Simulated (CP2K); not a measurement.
# TaNH3O2F (SMILES [NH2][Ta](=[O])([OH])[F]): a chain of runs

Wanted: a geometry optimisation (singlet TaNH3O2F, PM6), then energy and gradient (doublet TaNH3O2F−, PM6), then a structure relaxation (doublet TaNH3O2F−, PM6), then energy and gradient (singlet TaNH3O2F, PM6) of FH3NO2Ta. 

Program for the calculation: CP2K 2026.2.

1 further run of the same task is left out (set aside as unsound or not needed).

## Step 1: The structure to begin with

TaNH3O2F has 8 atoms, charge 0, and is taken as a singlet. SMILES: `[NH2][Ta](=[O])([OH])[F]`. The shape comes from GFN2-xTB, which is rough for such elements, and wasn't checked as a minimum. This is one conformer, not always the lowest. The run starts from this shape.

Bond lengths: N1–Ta2 1.985 Å, Ta2–O3 1.711 Å, Ta2–O4 1.832 Å, Ta2–F5 1.892 Å, N1–H6 1.015 Å, N1–H7 1.016 Å, O4–H8 0.959 Å. Angles: N1–Ta2–O3 102.3°, N1–Ta2–O4 111.6°, N1–Ta2–F5 106.4°, O3–Ta2–O4 113.4°, O3–Ta2–F5 109.0°, O4–Ta2–F5 113.4°, Ta2–N1–H6 126.5°, Ta2–N1–H7 125.9°, Ta2–O4–H8 153.8°, H6–N1–H7 107.3°.

## Step 2: A geometry optimisation at PM6 (run 1)

File molecule.inp:

```
&GLOBAL
   PROJECT_NAME molecule
   RUN_TYPE GEO_OPT
   PRINT_LEVEL LOW
&END GLOBAL

# ionic moves
&MOTION
   &GEO_OPT
      OPTIMIZER BFGS
      MAX_ITER 100
      MAX_FORCE 4.5E-04
      RMS_FORCE 3.0E-04
   &END GEO_OPT
   &PRINT
      &TRAJECTORY
         &EACH
            GEO_OPT 1
         &END EACH
      &END TRAJECTORY
      &FORCES ON
         &EACH
            GEO_OPT 1
         &END EACH
      &END FORCES
      &RESTART OFF
      &END RESTART
      &RESTART_HISTORY OFF
      &END RESTART_HISTORY
   &END PRINT
&END MOTION

&FORCE_EVAL
   METHOD QUICKSTEP
   &DFT
      # Quickstep
      &QS
         METHOD PM6
         EPS_DEFAULT 1.0E-10
         &SE
            &COULOMB
               CUTOFF [angstrom] 50
               RC_RANGE [angstrom] 0
            &END COULOMB
            &EXCHANGE
               CUTOFF [angstrom] 50
               RC_RANGE [angstrom] 0
            &END EXCHANGE
         &END SE
      &END QS
      &POISSON
         PERIODIC NONE
         POISSON_SOLVER ANALYTIC
      &END POISSON
      &SCF
         SCF_GUESS ATOMIC
         EPS_SCF 1.0E-06
         MAX_SCF 100
         ADDED_MOS 2
         &DIAGONALIZATION
            ALGORITHM STANDARD
         &END DIAGONALIZATION
         &MIXING
            METHOD DIRECT_P_MIXING
            ALPHA 0.4
         &END MIXING
         &SMEAR ON
            METHOD FERMI_DIRAC
            ELECTRONIC_TEMPERATURE [K] 300
         &END SMEAR
      &END SCF
      &PRINT
         &MOMENTS
            PERIODIC F
            REFERENCE COM
            MAX_MOMENT 1
         &END MOMENTS
         &MULLIKEN OFF
         &END MULLIKEN
         &HIRSHFELD OFF
         &END HIRSHFELD
      &END PRINT
   &END DFT
   &SUBSYS
      &CELL
         ABC 11.3 11.9 11.2
         PERIODIC NONE
      &END CELL
      &COORD
         UNIT bohr
         N     -1.1612745     2.2360751     1.1221572
         Ta     1.0509901    -0.5598881    -0.0407614
         O      1.6316273    -2.1670434     2.7042170
         O     -0.5022136    -2.4902622    -2.4598565
         F      4.0858902     0.9575053    -1.1673972
         H     -1.6827444     2.5998852     2.9313999
         H     -2.1518878     3.4320072    -0.0082581
         H     -1.2703873    -4.0082603    -3.0814819
      &END COORD
      &TOPOLOGY
         &CENTER_COORDINATES
         &END CENTER_COORDINATES
      &END TOPOLOGY
   &END SUBSYS
&END FORCE_EVAL
```

Launch:

```
$ OMP_NUM_THREADS=1 cp2k.psmp -i molecule.inp > molecule.out 2>&1
```

Standard output:

```text
CP2K| version string:                                       CP2K version 2026.2
[...]
 GLOBAL| Method name                                                        CP2K
[...]
 GLOBAL| Run type                                                        GEO_OPT
[...]
                             - Atoms:                                          8
[...]
                             - Spherical basis functions:                     28
[...]
 Number of electrons:                                                         32
[...]
     1 P_Mix/Diag. 0.40E+00    0.0     1.05500173       -45.5828800188 -4.56E+01
[...]
  *** SCF run converged in    19 steps ***
[...]
 ENERGY| Total FORCE_EVAL ( QS ) energy [hartree]            -51.834928660613727
[...]
 OPT| Step number                                                              0
[...]
 OPT| Total energy [hartree]                                      -51.8349286606
[...]
 OPT| Step number                                                             24
[...]
 OPT| Total energy [hartree]                                      -51.8472997381
[...]
 OPT| Step number                                                             25
[...]
 OPT| Total energy [hartree]                                      -51.8473003571
[...]
 ***                    GEOMETRY OPTIMIZATION COMPLETED                      ***
[...]
     8 DIIS/Diag.  0.12E-06    0.0     0.00000029       -51.8473003571 -2.66E-12
  *** SCF run converged in     8 steps ***
  Core-core repulsion energy [eV]:                           2146.56190721704525
  Core Hamiltonian energy [eV]:                             -2394.70858297055975
  Two-electron integral energy [eV]:                        -2325.38023238047663
  Electronic energy [eV]:                                   -3557.39869916079806
  Electronic entropic energy:                                  -0.00000000000000
  Fermi energy:                                                 0.00572692501740
  Total energy [eV]:                                        -1410.83679194375281
  Atomic reference energy [eV]:                              1399.49145217200498
  Heat of formation [kcal/mol]:                              -261.62977120441587
[...]
 SE_DIPOLE| Moment [Debye]          3.48719101      -0.39217800      -0.23890051
 SE_DIPOLE| Derivative [a.u.]       0.00000000       0.00000000       0.00000000
 ENERGY| Total FORCE_EVAL ( QS ) energy [hartree]            -51.847300357119714
[...]
```

It took 1.3 s on 1 thread of Intel Xeon 6975P-C (Granite Rapids), shared host; peak memory 0.19 GiB.

Step by step:

| step | energy from the first frame kept (eV) | largest force (eV/Å) |
| --- | --- | --- |
| 1 | 0.0000 | 1.2675 |
| 3 | -0.0789 | 0.6006 |
| 5 | -0.1033 | 0.2060 |
| 7 | -0.1081 | 0.0578 |
| 9 | -0.1101 | 0.1100 |
| 11 | -0.1111 | 0.0266 |
| 13 | -0.1116 | 0.0556 |
| 15 | -0.1122 | 0.0252 |
| 17 | -0.1126 | 0.0326 |
| 19 | -0.1128 | 0.0260 |
| 21 | -0.1131 | 0.0452 |
| 23 | -0.1134 | 0.0274 |
| 25 | -0.1134 | 0.0096 |
| 26 | -0.1134 | 0.0096 |

After the run. Bond lengths: N1–Ta2 1.959 Å, Ta2–O3 1.631 Å, Ta2–O4 1.885 Å, Ta2–F5 1.904 Å, N1–H6 1.007 Å, N1–H7 1.016 Å, O4–H8 0.882 Å. Angles: N1–Ta2–O3 100.4°, N1–Ta2–O4 106.4°, N1–Ta2–F5 115.3°, O3–Ta2–O4 102.6°, O3–Ta2–F5 105.5°, O4–Ta2–F5 123.3°, Ta2–N1–H6 130.4°, Ta2–N1–H7 117.8°, Ta2–O4–H8 175.6°, H6–N1–H7 108.7°.

## Step 3: The doublet anion: energy and forces at PM6 (run 2)

File calc.inp:

```
&GLOBAL
  PROJECT calc
  RUN_TYPE ENERGY_FORCE
  PRINT_LEVEL MEDIUM
&END GLOBAL

&FORCE_EVAL
  METHOD QS
  &DFT
    CHARGE -1
    MULTIPLICITY 2
    UKS T
    &QS
      METHOD PM6
      EPS_DEFAULT 1.0E-10
      &SE
        &COULOMB
          CUTOFF [angstrom] 50
          RC_RANGE [angstrom] 0
        &END COULOMB
        &EXCHANGE
          CUTOFF [angstrom] 50
          RC_RANGE [angstrom] 0
        &END EXCHANGE
      &END SE
    &END QS
    &POISSON
      PERIODIC NONE
      POISSON_SOLVER ANALYTIC
    &END POISSON
    &SCF
      SCF_GUESS ATOMIC
      EPS_SCF 1.0E-06
      MAX_SCF 50
      &OT
        MINIMIZER DIIS
        PRECONDITIONER FULL_ALL
      &END OT
      &OUTER_SCF
        EPS_SCF 1.0E-06
        MAX_SCF 5
      &END OUTER_SCF
    &END SCF
    &PRINT
      &MOMENTS
        PERIODIC F
        REFERENCE COM
        MAX_MOMENT 1
      &END MOMENTS
      &MO_CUBES
        NLUMO 5
        NHOMO -1
        WRITE_CUBE F
      &END MO_CUBES
      &HIRSHFELD OFF
      &END HIRSHFELD
    &END PRINT
  &END DFT
  &SUBSYS
    &CELL
      ABC 11.3 11.9 11.1
      PERIODIC NONE
    &END CELL
    &COORD
      UNIT bohr
      N      8.3459036    13.5438051    11.7644560
      Ta    10.8749694    11.1415720    10.5232952
      O     11.4203652     9.5294107    13.0939255
      O      9.1238812     8.7952125     8.4926333
      F     14.0411697    12.5787692     9.5980853
      H      7.8009312    13.9518026    13.5408080
      H      7.8656770    15.0091970    10.6219899
      H      8.2067140     7.7062238     7.6248767
    &END COORD
    &TOPOLOGY
      &CENTER_COORDINATES
      &END CENTER_COORDINATES
    &END TOPOLOGY
  &END SUBSYS
  &PRINT
    &FORCES ON
    &END FORCES
  &END PRINT
&END FORCE_EVAL
```

Launch:

```
$ OMP_NUM_THREADS=1 cp2k.psmp -i calc.inp -o calc.out
```

Standard output:

```text
CP2K| version string:                                       CP2K version 2026.2
[...]
 GLOBAL| Method name                                                        CP2K
[...]
 GLOBAL| Run type                                                   ENERGY_FORCE
[...]
                             - Atoms:                                          8
[...]
                             - Spherical basis functions:                     28
[...]
 Number of electrons:                                                         17
[...]
     1 OT DIIS     0.15E+00    0.0     0.18424310       -45.3288715524 -4.53E+01
[...]
     6 OT DIIS     0.15E+00    0.0     0.00000075       -51.8253868367 -2.43E-09
  *** SCF run converged in     6 steps ***
  Core-core repulsion energy [eV]:                           2146.56202179522552
  Core Hamiltonian energy [eV]:                             -2437.51878109152767
  Two-electron integral energy [eV]:                        -2238.56747086325913
  Electronic energy [eV]:                                   -3556.80251652315746
  Total energy [eV]:                                        -1410.24049472793172
  Atomic reference energy [eV]:                              1399.49145217200498
  Heat of formation [kcal/mol]:                              -247.87882964746109
[...]
 SE_DIPOLE| Moment [Debye]          2.69980332      -0.49802971       0.64882501
 SE_DIPOLE| Derivative [a.u.]       0.00000000       0.00000000       0.00000000
 *** WARNING in qs_scf_post_se.F:140 :: Printing of MO cube files not ***
 *** implemented for Semi-Empirical method.                           ***
 ENERGY| Total FORCE_EVAL ( QS ) energy [hartree]            -51.825386836869690
 FORCES| Atomic forces [hartree/bohr]
 FORCES|   Atom     x               y               z               |f|
 FORCES|      1 -2.55830626E-02  2.59708022E-02  1.32940273E-02   3.88034382E-02
 FORCES|      2 -8.51862953E-03  3.49742352E-02 -8.43052833E-02   9.16686695E-02
 FORCES|      3  2.13473430E-02 -6.21937487E-02  9.74753777E-02   1.17580699E-01
 FORCES|      4 -1.33109019E-02 -1.73354674E-02 -1.60750161E-02   2.71312492E-02
 FORCES|      5  3.28225848E-02  1.44073238E-02 -1.10654902E-02   3.75145055E-02
 FORCES|      6 -3.48478636E-03  4.12090578E-03 -8.07543144E-04   5.45689713E-03
 FORCES|      7 -2.90218527E-03  2.24512026E-03  3.28582945E-03   4.92543597E-03
 FORCES|      8 -3.70362182E-04 -2.18917108E-03 -1.80190178E-03   2.85945593E-03
 FORCES| Sum     2.63677968E-16  2.49800181E-16 -1.41553436E-15
 FORCES| Total atomic force                                       1.46139102E-15
[...]
```

Run time: 1.4 s. Hardware: 1 thread of Intel Xeon 6975P-C (Granite Rapids), shared host; peak memory 0.19 GiB.

## Step 4: The doublet anion: a geometry optimisation at PM6 (run 3)

File mol.inp:

```
&force_eval
  method QUICKSTEP
  &dft
    charge -1
    multiplicity 2
    uks T
    &qs
      method PM6
      eps_default 1.0E-10
      &se
        &coulomb
          cutoff [angstrom] 50
          rc_range [angstrom] 0
        &end coulomb
        &exchange
          cutoff [angstrom] 50
          rc_range [angstrom] 0
        &end exchange
      &end se
    &end qs
    &poisson
      periodic NONE
      poisson_solver ANALYTIC
    &end poisson
    &scf
      scf_guess ATOMIC
      eps_scf 1.0E-06
      max_scf 50
      &ot ON
        minimizer DIIS
        preconditioner FULL_ALL
      &end ot
      &outer_scf
        eps_scf 1.0E-06
        max_scf 5
      &end outer_scf
    &end scf
    &print
      &moments
        periodic F
        reference COM
        max_moment 1
      &end moments
      &mulliken OFF
      &end mulliken
      &hirshfeld OFF
      &end hirshfeld
    &end print
  &end dft
  &subsys
    &cell
      abc [angstrom] 11.3 11.9 11.1
      periodic NONE
    &end cell
    &coord
      UNIT bohr
      N      8.3459036    13.5438051    11.7644560
      Ta    10.8749694    11.1415720    10.5232952
      O     11.4203652     9.5294107    13.0939255
      O      9.1238812     8.7952125     8.4926333
      F     14.0411697    12.5787692     9.5980853
      H      7.8009312    13.9518026    13.5408080
      H      7.8656770    15.0091970    10.6219899
      H      8.2067140     7.7062238     7.6248767
    &end coord
    &topology
      &center_coordinates
      &end center_coordinates
    &end topology
  &end subsys
&end force_eval

&motion
  &geo_opt
    optimizer BFGS
    max_iter 100
    max_force 4.5E-04
    rms_force 3.0E-04
  &end geo_opt
  &print
    &trajectory
      &each
        geo_opt 1
      &end each
    &end trajectory
    &forces ON
      &each
        geo_opt 1
      &end each
    &end forces
    &restart OFF
    &end restart
    &restart_history OFF
    &end restart_history
  &end print
&end motion

&global
  project_name mol
  run_type GEO_OPT
  print_level LOW
&end global
```

Launch:

```
$ OMP_NUM_THREADS=1 cp2k.psmp mol.inp > mol.out
```

Standard output:

```text
CP2K| version string:                                       CP2K version 2026.2
[...]
 GLOBAL| Method name                                                        CP2K
[...]
 GLOBAL| Run type                                                        GEO_OPT
[...]
                             - Atoms:                                          8
[...]
                             - Spherical basis functions:                     28
[...]
 Number of electrons:                                                         17
[...]
     1 OT DIIS     0.15E+00    0.0     0.18424310       -45.3288715524 -4.53E+01
[...]
  *** SCF run converged in     6 steps ***
[...]
 ENERGY| Total FORCE_EVAL ( QS ) energy [hartree]            -51.825386836869690
[...]
 OPT| Step number                                                              0
[...]
 OPT| Total energy [hartree]                                      -51.8253868369
[...]
 OPT| Step number                                                             80
[...]
 OPT| Total energy [hartree]                                      -51.8457386034
[...]
 OPT| Step number                                                             81
[...]
 OPT| Total energy [hartree]                                      -51.8457387226
[...]
 ***                    GEOMETRY OPTIMIZATION COMPLETED                      ***
[...]
     8 OT DIIS     0.15E+00    0.0     0.00000044       -51.8457387225 -1.23E-09
  *** SCF run converged in     8 steps ***
  Core-core repulsion energy [eV]:                           2098.01401997830772
  Core Hamiltonian energy [eV]:                             -2433.00841431864274
  Two-electron integral energy [eV]:                        -2151.59980673114751
  Electronic energy [eV]:                                   -3508.80831768421604
  Total energy [eV]:                                        -1410.79429770590878
  Atomic reference energy [eV]:                              1399.49145217200498
  Heat of formation [kcal/mol]:                              -260.64983072239335
[...]
 SE_DIPOLE| Moment [Debye]          1.57788444       1.92417789      -0.34136289
 SE_DIPOLE| Derivative [a.u.]       0.00000000       0.00000000       0.00000000
 ENERGY| Total FORCE_EVAL ( QS ) energy [hartree]            -51.845738722545448
[...]
```

It took 11 s on 1 thread of Intel Xeon 6975P-C (Granite Rapids), shared host; peak memory 0.19 GiB.

Step by step:

| step | energy from the first frame kept (eV) | largest force (eV/Å) |
| --- | --- | --- |
| 1 | 0.0000 | 0.5022 |
| 5 | -0.0315 | 0.2463 |
| 9 | -0.0516 | 0.1769 |
| 13 | 0.0401 | 2.2686 |
| 17 | -0.0998 | 0.0945 |
| 21 | -0.1016 | 0.0248 |
| 25 | -0.1023 | 0.0351 |
| 29 | -0.1035 | 0.0591 |
| 33 | -0.1060 | 0.1970 |
| 37 | -0.1082 | 0.0796 |
| 41 | -0.1106 | 0.0556 |
| 45 | -0.1123 | 0.0409 |
| 49 | -0.0312 | 1.4931 |
| 53 | -0.1136 | 0.0238 |
| 57 | -0.1144 | 0.0273 |
| 61 | -0.1156 | 0.0581 |
| 65 | -0.1171 | 0.0969 |
| 69 | -0.1200 | 0.0825 |
| 73 | -0.1214 | 0.0195 |
| 77 | -0.1219 | 0.0570 |
| 81 | -0.1221 | 0.0044 |
| 82 | -0.1221 | 0.0044 |

After the run. Bond lengths: N1–Ta2 2.166 Å, Ta2–O3 1.722 Å, Ta2–O4 1.897 Å, Ta2–F5 1.951 Å, N1–H6 1.024 Å, N1–H7 1.022 Å, O4–H8 0.885 Å. Angles: N1–Ta2–O3 98.8°, N1–Ta2–O4 111.6°, N1–Ta2–F5 122.8°, O3–Ta2–O4 99.3°, O3–Ta2–F5 100.3°, O4–Ta2–F5 117.6°, Ta2–N1–H6 100.1°, Ta2–N1–H7 102.2°, Ta2–O4–H8 177.8°, H6–N1–H7 104.5°.

## Step 5: Energy and forces at PM6 (run 4)

File run.inp:

```
&GLOBAL
 PROJECT_NAME run
 RUN_TYPE ENERGY_FORCE
 PRINT_LEVEL MEDIUM
&END GLOBAL

&FORCE_EVAL
 METHOD QS
 &DFT
  &QS
   METHOD PM6
   EPS_DEFAULT 1.0E-10
   &SE
    &COULOMB
     CUTOFF [angstrom] 50
     RC_RANGE [angstrom] 0
    &END COULOMB
    &EXCHANGE
     CUTOFF [angstrom] 50
     RC_RANGE [angstrom] 0
    &END EXCHANGE
   &END SE
  &END QS
  &POISSON
   PERIODIC NONE
   POISSON_SOLVER ANALYTIC
  &END POISSON
  &SCF
   SCF_GUESS ATOMIC
   EPS_SCF 1.0E-06
   MAX_SCF 100
   ADDED_MOS 2
   &DIAGONALIZATION
    ALGORITHM STANDARD
   &END DIAGONALIZATION
   &MIXING
    METHOD DIRECT_P_MIXING
    ALPHA 0.4
   &END MIXING
   &SMEAR ON
    METHOD FERMI_DIRAC
    ELECTRONIC_TEMPERATURE [K] 300
   &END SMEAR
  &END SCF
  &PRINT
   &MOMENTS
    PERIODIC F
    REFERENCE COM
    MAX_MOMENT 1
   &END MOMENTS
   &MO ON
    ENERGIES T
    OCCUPATION_NUMBERS T
    NDIGITS 6
    &EACH
     QS_SCF 0
    &END EACH
    ADD_LAST NUMERIC
   &END MO
   &HIRSHFELD OFF
   &END HIRSHFELD
  &END PRINT
 &END DFT
 &SUBSYS
  &CELL
   ABC 11.5 12.5 10.5
   PERIODIC NONE
  &END CELL
  &COORD
   UNIT bohr
   N      7.5201387    13.9299479    11.3221542
   Ta    10.3981330    11.3935330     9.8964485
   O     11.7625530    10.5510723    12.7275095
   O      9.0160874     8.2229788     8.9568634
   F     13.3679188    12.5748329     8.0590508
   H      6.6777271    12.7823947    12.6340985
   H      8.5593009    15.1789662    12.3672162
   H      8.4235298     6.7153137     8.5390506
  &END COORD
  &TOPOLOGY
   &CENTER_COORDINATES
   &END CENTER_COORDINATES
  &END TOPOLOGY
 &END SUBSYS
 &PRINT
  &FORCES ON
  &END FORCES
 &END PRINT
&END FORCE_EVAL
```

Launch:

```
$ OMP_NUM_THREADS=1 cp2k.psmp run.inp > run.out
```

Standard output:

```text
CP2K| version string:                                       CP2K version 2026.2
[...]
 GLOBAL| Method name                                                        CP2K
[...]
 GLOBAL| Run type                                                   ENERGY_FORCE
[...]
                             - Atoms:                                          8
[...]
                             - Spherical basis functions:                     28
[...]
 Number of electrons:                                                         32
[...]
     1 P_Mix/Diag. 0.40E+00    0.0     0.72642389       -45.6707249233 -4.57E+01
[...]
    21 DIIS/Diag.  0.64E-07    0.0     0.00000035       -51.8231489209 -2.37E-12
  *** SCF run converged in    21 steps ***
  Core-core repulsion energy [eV]:                           2098.01418676940239
  Core Hamiltonian energy [eV]:                             -2386.66214409998793
  Two-electron integral energy [eV]:                        -2243.06328122238983
  Electronic energy [eV]:                                   -3508.19378471118307
  Electronic entropic energy:                                  -0.00000000000000
  Fermi energy:                                                -0.03862227108393
  Total energy [eV]:                                        -1410.17959794178046
  Atomic reference energy [eV]:                              1399.49145217200498
  Heat of formation [kcal/mol]:                              -246.47451628634619
[...]
 SE_DIPOLE| Moment [Debye]          2.08381734       1.96394708      -1.38647334
 SE_DIPOLE| Derivative [a.u.]       0.00000000       0.00000000       0.00000000
 ENERGY| Total FORCE_EVAL ( QS ) energy [hartree]            -51.823148920888542
 FORCES| Atomic forces [hartree/bohr]
 FORCES|   Atom     x               y               z               |f|
 FORCES|      1  3.60670775E-02 -3.07392586E-02 -1.27822992E-02   4.90828205E-02
 FORCES|      2  2.44216431E-02 -1.71764980E-02  6.61162656E-02   7.25452225E-02
 FORCES|      3 -3.87459428E-02  2.36961885E-02 -8.28760649E-02   9.45050240E-02
 FORCES|      4  1.13987563E-02  2.57615009E-02  8.95358379E-03   2.95593172E-02
 FORCES|      5 -2.64620076E-02 -8.82655520E-03  1.88008528E-02   3.36395302E-02
 FORCES|      6 -4.94401960E-03  4.58666508E-04  7.28036407E-04   5.01834054E-03
 FORCES|      7 -1.59595672E-03  4.93860810E-03 -1.30586247E-04   5.19172232E-03
 FORCES|      8 -1.39550111E-04  1.88734778E-03  1.19021169E-03   2.23565645E-03
 FORCES| Sum     3.98986399E-17 -6.66133815E-16 -4.44089210E-16
 FORCES| Total atomic force                                       8.01586793E-16
[...]
```

Run time: 0.84 s. Hardware: 1 thread of Intel Xeon 6975P-C (Granite Rapids), shared host; peak memory 0.19 GiB.

## Step 6: Results

```
                                                       quantity            value
                            run 1, PM6: total energy at the end     -51.84730 Eh
                                      run 1, PM6: dipole moment           3.52 D
                                  run 1, PM6: heat of formation  -261.6 kcal/mol
                             doublet anion, run 2: total energy     -51.82539 Eh
doublet anion, run 2: heat of formation at this unrelaxed shape  -247.9 kcal/mol
                 doublet anion, run 2: largest force on an atom       6.046 eV/Å
                  doublet anion, run 3: total energy at the end     -51.84574 Eh
                        doublet anion, run 3: heat of formation  -260.6 kcal/mol
                                       run 4, PM6: total energy     -51.82315 Eh
                                      run 4, PM6: dipole moment           3.18 D
                                        run 4, PM6: HOMO energy         -8.71 eV
                                        run 4, PM6: LUMO energy         -0.17 eV
                                      run 4, PM6: HOMO–LUMO gap          8.54 eV
          run 4, PM6: heat of formation at this unrelaxed shape  -246.5 kcal/mol
                           run 4, PM6: largest force on an atom       4.860 eV/Å
```

In words: The optimisation (run 1, PM6) took 25 steps. The largest force (run 4, PM6) is 4.86 eV/Å: the shape isn't a stationary point for this species at this level. The optimisation (doublet anion, run 3) took 81 steps.
